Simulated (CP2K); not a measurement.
# One shape, several levels: AlGeNH4O (SMILES [NH2][GeH]1[O][AlH]1)

Wanted: a comparison of 4 runs (AM1, PM6, GFN2-xTB, GFN1-xTB) of AlGeNH4O. 

The calculation is run with CP2K 2026.2.

2 further runs of the same task are left out: 1 that didn't finish, 1 set aside as unsound or not needed.

## 1. The structure to begin with

AlGeNH4O has 8 atoms, charge 0, and is taken as a singlet. As SMILES, `[NH2][GeH]1[O][AlH]1`. The N1–H5 distance was set to 1.514 Å, away from the relaxed value. At this shape a bond of the SMILES string is far longer than usual.

Bond lengths: N1–Ge2 1.822 Å, Ge2–O3 1.896 Å, Ge2–Al4 2.331 Å, O3–Al4 1.699 Å, N1–H6 1.008 Å, Ge2–H7 1.543 Å, Al4–H8 1.577 Å. Some angles: N1–Ge2–O3 114.7°, N1–Ge2–Al4 126.9°, O3–Ge2–Al4 46.0°, Ge2–O3–Al4 80.7°, Ge2–Al4–O3 53.4°, N1–Ge2–H7 103.9°, O3–Ge2–H7 108.8°, Al4–Ge2–H7 128.4°, Ge2–N1–H6 117.5°, Ge2–Al4–H8 168.5°. A long bond or contact: N1–H5 1.514 Å.

## 2. The energy at AM1 (run 1)

job.inp

```
&GLOBAL
  PROJECT_NAME job
  RUN_TYPE ENERGY
  PRINT_LEVEL MEDIUM
&END GLOBAL
&FORCE_EVAL
  METHOD Quickstep
  &DFT
    CHARGE 0
    MULTIPLICITY 1
    &QS
      METHOD AM1
      EPS_DEFAULT 1.0E-10
      &SE
        &COULOMB
          CUTOFF [angstrom] 50
          RC_RANGE [angstrom] 0
        &END COULOMB
        &EXCHANGE
          CUTOFF [angstrom] 50
          RC_RANGE [angstrom] 0
        &END EXCHANGE
      &END SE
    &END QS
    &POISSON
      PERIODIC NONE
      POISSON_SOLVER ANALYTIC
    &END POISSON
    # self-consistent field
    &SCF
      SCF_GUESS ATOMIC
      EPS_SCF 1.0E-06
      MAX_SCF 100
      ADDED_MOS 4
      &DIAGONALIZATION
        ALGORITHM STANDARD
      &END DIAGONALIZATION
      &MIXING
        METHOD DIRECT_P_MIXING
        ALPHA 0.4
      &END MIXING
    &END SCF
    # extra output
    &PRINT
      &MOMENTS
        PERIODIC F
        REFERENCE COM
        MAX_MOMENT 1
      &END MOMENTS
      &MO ON
        ENERGIES T
        OCCUPATION_NUMBERS T
        NDIGITS 6
        &EACH
          QS_SCF 0
        &END EACH
        ADD_LAST NUMERIC
      &END MO
      &HIRSHFELD OFF
      &END HIRSHFELD
    &END PRINT
  &END DFT
  # atoms, cell and kinds
  &SUBSYS
    # box in angstrom
    &CELL
      ABC [angstrom] 18.9 22 19.2
      PERIODIC NONE
    &END CELL
    &COORD
      N     -1.169755     0.857386     0.465649
      Ge     0.070045    -0.472914     0.578149
      O      1.008445    -0.819014    -1.032251
      Al     0.262445    -2.329914    -0.817851
      H     -0.662600     2.276400     0.611900
      H     -1.851155     0.798186    -0.274851
      H      1.068845     0.038886     1.636649
      H      0.182645    -3.717114    -1.564351
    &END COORD
    &TOPOLOGY
      &CENTER_COORDINATES
      &END CENTER_COORDINATES
    &END TOPOLOGY
  &END SUBSYS
&END FORCE_EVAL
```

Command:

```
$ OMP_NUM_THREADS=1 cp2k.psmp -i job.inp -o job.out
```

What it wrote:

```text
CP2K| version string:                                       CP2K version 2026.2
[...]
 GLOBAL| Method name                                                        CP2K
[...]
 GLOBAL| Run type                                                         ENERGY
[...]
                             - Atoms:                                          8
[...]
                             - Spherical basis functions:                     20
[...]
 Number of electrons:                                                         22
[...]
     1 P_Mix/Diag. 0.40E+00    0.0     0.73983104       -21.8107207548 -2.18E+01
[...]
    22 DIIS/Diag.  0.11E-06    0.0     0.00000048       -26.1508381698 -3.17E-12
  *** SCF run converged in    22 steps ***
  Core-core repulsion energy [eV]:                           1057.28389817147490
  Core Hamiltonian energy [eV]:                             -1156.44975970775090
  Two-electron integral energy [eV]:                        -1224.86926814374283
  Electronic energy [eV]:                                   -1768.88439377962231
  Total energy [eV]:                                         -711.60049560814741
  Atomic reference energy [eV]:                               713.07065778568074
  Heat of formation [kcal/mol]:                                33.90274790176520
[...]
 SE_DIPOLE| Moment [Debye]          0.26258307       0.81894604       0.65258929
 SE_DIPOLE| Derivative [a.u.]       0.00000000       0.00000000       0.00000000
 ENERGY| Total FORCE_EVAL ( QS ) energy [hartree]            -26.150838169764555
[...]
```

It took 1.8 s on 1 thread of Intel Xeon at 2.70GHz, shared host; peak memory 0.19 GiB.

## 3. The energy at PM6 (run 2)

gas.inp

```
&GLOBAL
 PROJECT_NAME gas
 RUN_TYPE ENERGY
 PRINT_LEVEL MEDIUM
&END GLOBAL

&FORCE_EVAL
 METHOD QS
 &DFT
  CHARGE 0
  MULTIPLICITY 1
  ! Quickstep
  &QS
   METHOD PM6
   EPS_DEFAULT 1.0E-10
   &SE
    &COULOMB
     CUTOFF [angstrom] 50
     RC_RANGE [angstrom] 0
    &END COULOMB
    &EXCHANGE
     CUTOFF [angstrom] 50
     RC_RANGE [angstrom] 0
    &END EXCHANGE
   &END SE
  &END QS
  &POISSON
   PERIODIC NONE
   POISSON_SOLVER ANALYTIC
  &END POISSON
  ! SCF settings
  &SCF
   SCF_GUESS ATOMIC
   EPS_SCF 1.0E-06
   MAX_SCF 80
   ADDED_MOS 4
   &DIAGONALIZATION
    ALGORITHM STANDARD
   &END DIAGONALIZATION
   &MIXING
    METHOD DIRECT_P_MIXING
    ALPHA 0.4
   &END MIXING
  &END SCF
  ! extra output
  &PRINT
   &MOMENTS
    PERIODIC F
    REFERENCE COM
    MAX_MOMENT 1
   &END MOMENTS
   &MO ON
    ENERGIES T
    OCCUPATION_NUMBERS T
    NDIGITS 6
    &EACH
     QS_SCF 0
    &END EACH
    ADD_LAST NUMERIC
   &END MO
   &HIRSHFELD OFF
   &END HIRSHFELD
  &END PRINT
 &END DFT
 &SUBSYS
  &CELL
   ABC [angstrom] 10.9 14 11.2
   PERIODIC NONE
  &END CELL
  &COORD
   N     -1.169755     0.857386     0.465649
   Ge     0.070045    -0.472914     0.578149
   O      1.008445    -0.819014    -1.032251
   Al     0.262445    -2.329914    -0.817851
   H     -0.662600     2.276400     0.611900
   H     -1.851155     0.798186    -0.274851
   H      1.068845     0.038886     1.636649
   H      0.182645    -3.717114    -1.564351
  &END COORD
  &TOPOLOGY
   &CENTER_COORDINATES
   &END CENTER_COORDINATES
  &END TOPOLOGY
 &END SUBSYS
&END FORCE_EVAL
```

Command:

```
$ OMP_NUM_THREADS=1 cp2k.psmp gas.inp > gas.out
```

What it wrote:

```text
CP2K| version string:                                       CP2K version 2026.2
[...]
 GLOBAL| Method name                                                        CP2K
[...]
 GLOBAL| Run type                                                         ENERGY
[...]
                             - Atoms:                                          8
[...]
                             - Spherical basis functions:                     25
[...]
 Number of electrons:                                                         22
[...]
     1 P_Mix/Diag. 0.40E+00    0.0     0.69699915       -19.3686199987 -1.94E+01
[...]
    17 DIIS/Diag.  0.20E-06    0.0     0.00000063       -24.1867699001 -8.97E-12
  *** SCF run converged in    17 steps ***
  Core-core repulsion energy [eV]:                           1015.48591344527449
  Core Hamiltonian energy [eV]:                             -1085.54353082222610
  Two-electron integral energy [eV]:                        -1176.19572525099670
  Electronic energy [eV]:                                   -1673.64139344772457
  Total energy [eV]:                                         -658.15548000244996
  Atomic reference energy [eV]:                               655.64950928568089
  Heat of formation [kcal/mol]:                               -57.78906215800995
[...]
 SE_DIPOLE| Moment [Debye]          0.64045426       1.44771891      -0.18094109
 SE_DIPOLE| Derivative [a.u.]       0.00000000       0.00000000       0.00000000
 ENERGY| Total FORCE_EVAL ( QS ) energy [hartree]            -24.186769900123046
[...]
```

It took 1.5 s on 1 thread of Intel Xeon at 2.70GHz, shared host; peak memory 0.19 GiB.

Run 3 isn't shown in full; the table further down has it.

## 4. A single-point energy at GFN1-xTB (run 4)

mol.inp

```
&GLOBAL
   PROJECT mol
   RUN_TYPE ENERGY
   PRINT_LEVEL MEDIUM
&END GLOBAL

&FORCE_EVAL
   METHOD QS
   &DFT
      &QS
         METHOD XTB
         EPS_DEFAULT 1.0E-10
         &XTB
            GFN_TYPE 1
            CHECK_ATOMIC_CHARGES F
         &END XTB
      &END QS
      &POISSON
         PERIODIC NONE
         POISSON_SOLVER ANALYTIC
      &END POISSON
      &SCF
         SCF_GUESS ATOMIC
         EPS_SCF 1.0E-07
         MAX_SCF 50
         &OT
            MINIMIZER DIIS
            PRECONDITIONER FULL_SINGLE_INVERSE
         &END OT
         &OUTER_SCF
            EPS_SCF 1.0E-07
            MAX_SCF 5
         &END OUTER_SCF
      &END SCF
      &PRINT
         &MOMENTS
            PERIODIC F
            REFERENCE COM
            MAX_MOMENT 1
         &END MOMENTS
         &MO_CUBES
            NLUMO 3
            NHOMO -1
            WRITE_CUBE F
         &END MO_CUBES
         &HIRSHFELD OFF
         &END HIRSHFELD
      &END PRINT
   &END DFT
   &SUBSYS
      &CELL
         ABC 12.9 16 13.2
         PERIODIC NONE
      &END CELL
      &COORD
         UNIT bohr
         N     -2.2105166     1.6202247     0.8799491
         Ge     0.1323659    -0.8936779     1.0925433
         O      1.9056849    -1.5477122    -1.9506717
         Al     0.4959492    -4.4028994    -1.5455144
         H     -1.2521325     4.3017726     1.1563234
         H     -3.4981760     1.5083529    -0.5193931
         H      2.0198243     0.0734839     3.0928184
         H      0.3451490    -7.0243274    -2.9561950
      &END COORD
      &TOPOLOGY
         &CENTER_COORDINATES
         &END CENTER_COORDINATES
      &END TOPOLOGY
   &END SUBSYS
&END FORCE_EVAL
```

Command:

```
$ OMP_NUM_THREADS=1 cp2k.psmp -i mol.inp -o mol.out
```

What it wrote:

```text
CP2K| version string:                                       CP2K version 2026.2
[...]
 GLOBAL| Method name                                                        CP2K
[...]
 GLOBAL| Run type                                                         ENERGY
[...]
                             - Atoms:                                          8
[...]
                             - Spherical basis functions:                     34
[...]
 Number of electrons:                                                         22
[...]
     1 OT DIIS     0.80E-01    0.0     0.31243393       -12.2925063694 -1.23E+01
[...]
     5 OT DIIS     0.80E-01    0.0     0.00000007       -12.9281771757 -1.45E-12
  *** SCF run converged in     5 steps ***
[...]
 TB_DIPOLE| Moment [Debye]         -2.13560182      -1.78666662       1.43081852
 TB_DIPOLE| Derivative [a.u.]       0.00000000       0.00000000       0.00000000
[...]
 ENERGY| Total FORCE_EVAL ( QS ) energy [hartree]            -12.928177175708859
[...]
```

Wall time 2.5 s (1 thread of Intel Xeon at 2.70GHz, shared host); peak memory 0.2 GiB.

## 5. The series

| run | level | iteration cap | cell | energy (Eh) | dipole moment (D) | HOMO energy (eV) | LUMO energy (eV) | wall time |
| --- | --- | --- | --- | --- | --- | --- | --- | --- |
| 1 | AM1 | 100 | (18.9, 22, 19.2) | -26.150838 | 1.08 | -8.56 | -1.23 | 1.8 s |
| 2 | PM6 | 80 | (10.9, 14, 11.2) | -24.186770 | 1.59 | -7.88 | 0.18 | 1.5 s |
| 3 | GFN2-xTB | 150 | (18.9, 22, 19.2) | -11.974586 | 2.73 | -9.74 | -7.58 | 1.7 s |
| 4 | GFN1-xTB | 50 | (12.9, 16, 13.2) | -12.928177 | 3.13 | -10.04 | – | 2.5 s |

## 6. Summary of results

```
                                        quantity         value
                             run 4: total energy  -12.92818 Eh
run 4: dipole moment (from atomic charges alone)        3.13 D
                              run 4: HOMO energy     -10.04 eV
                        run 4: dispersion energy  -6.24 kJ/mol
```

The dipole moment (its size) runs from 1.08 D (AM1) to 3.13 D (GFN1-xTB). Some of these are taken from atomic charges alone. Over runs 1, 2, 3 the HOMO–LUMO gap runs from 2.16 eV (GFN2-xTB) to 8.06 eV (PM6). Force-field and semi-empirical energies have zeros of their own, so their totals don't compare. All runs together took 7.5 s, the longest 2.5 s.
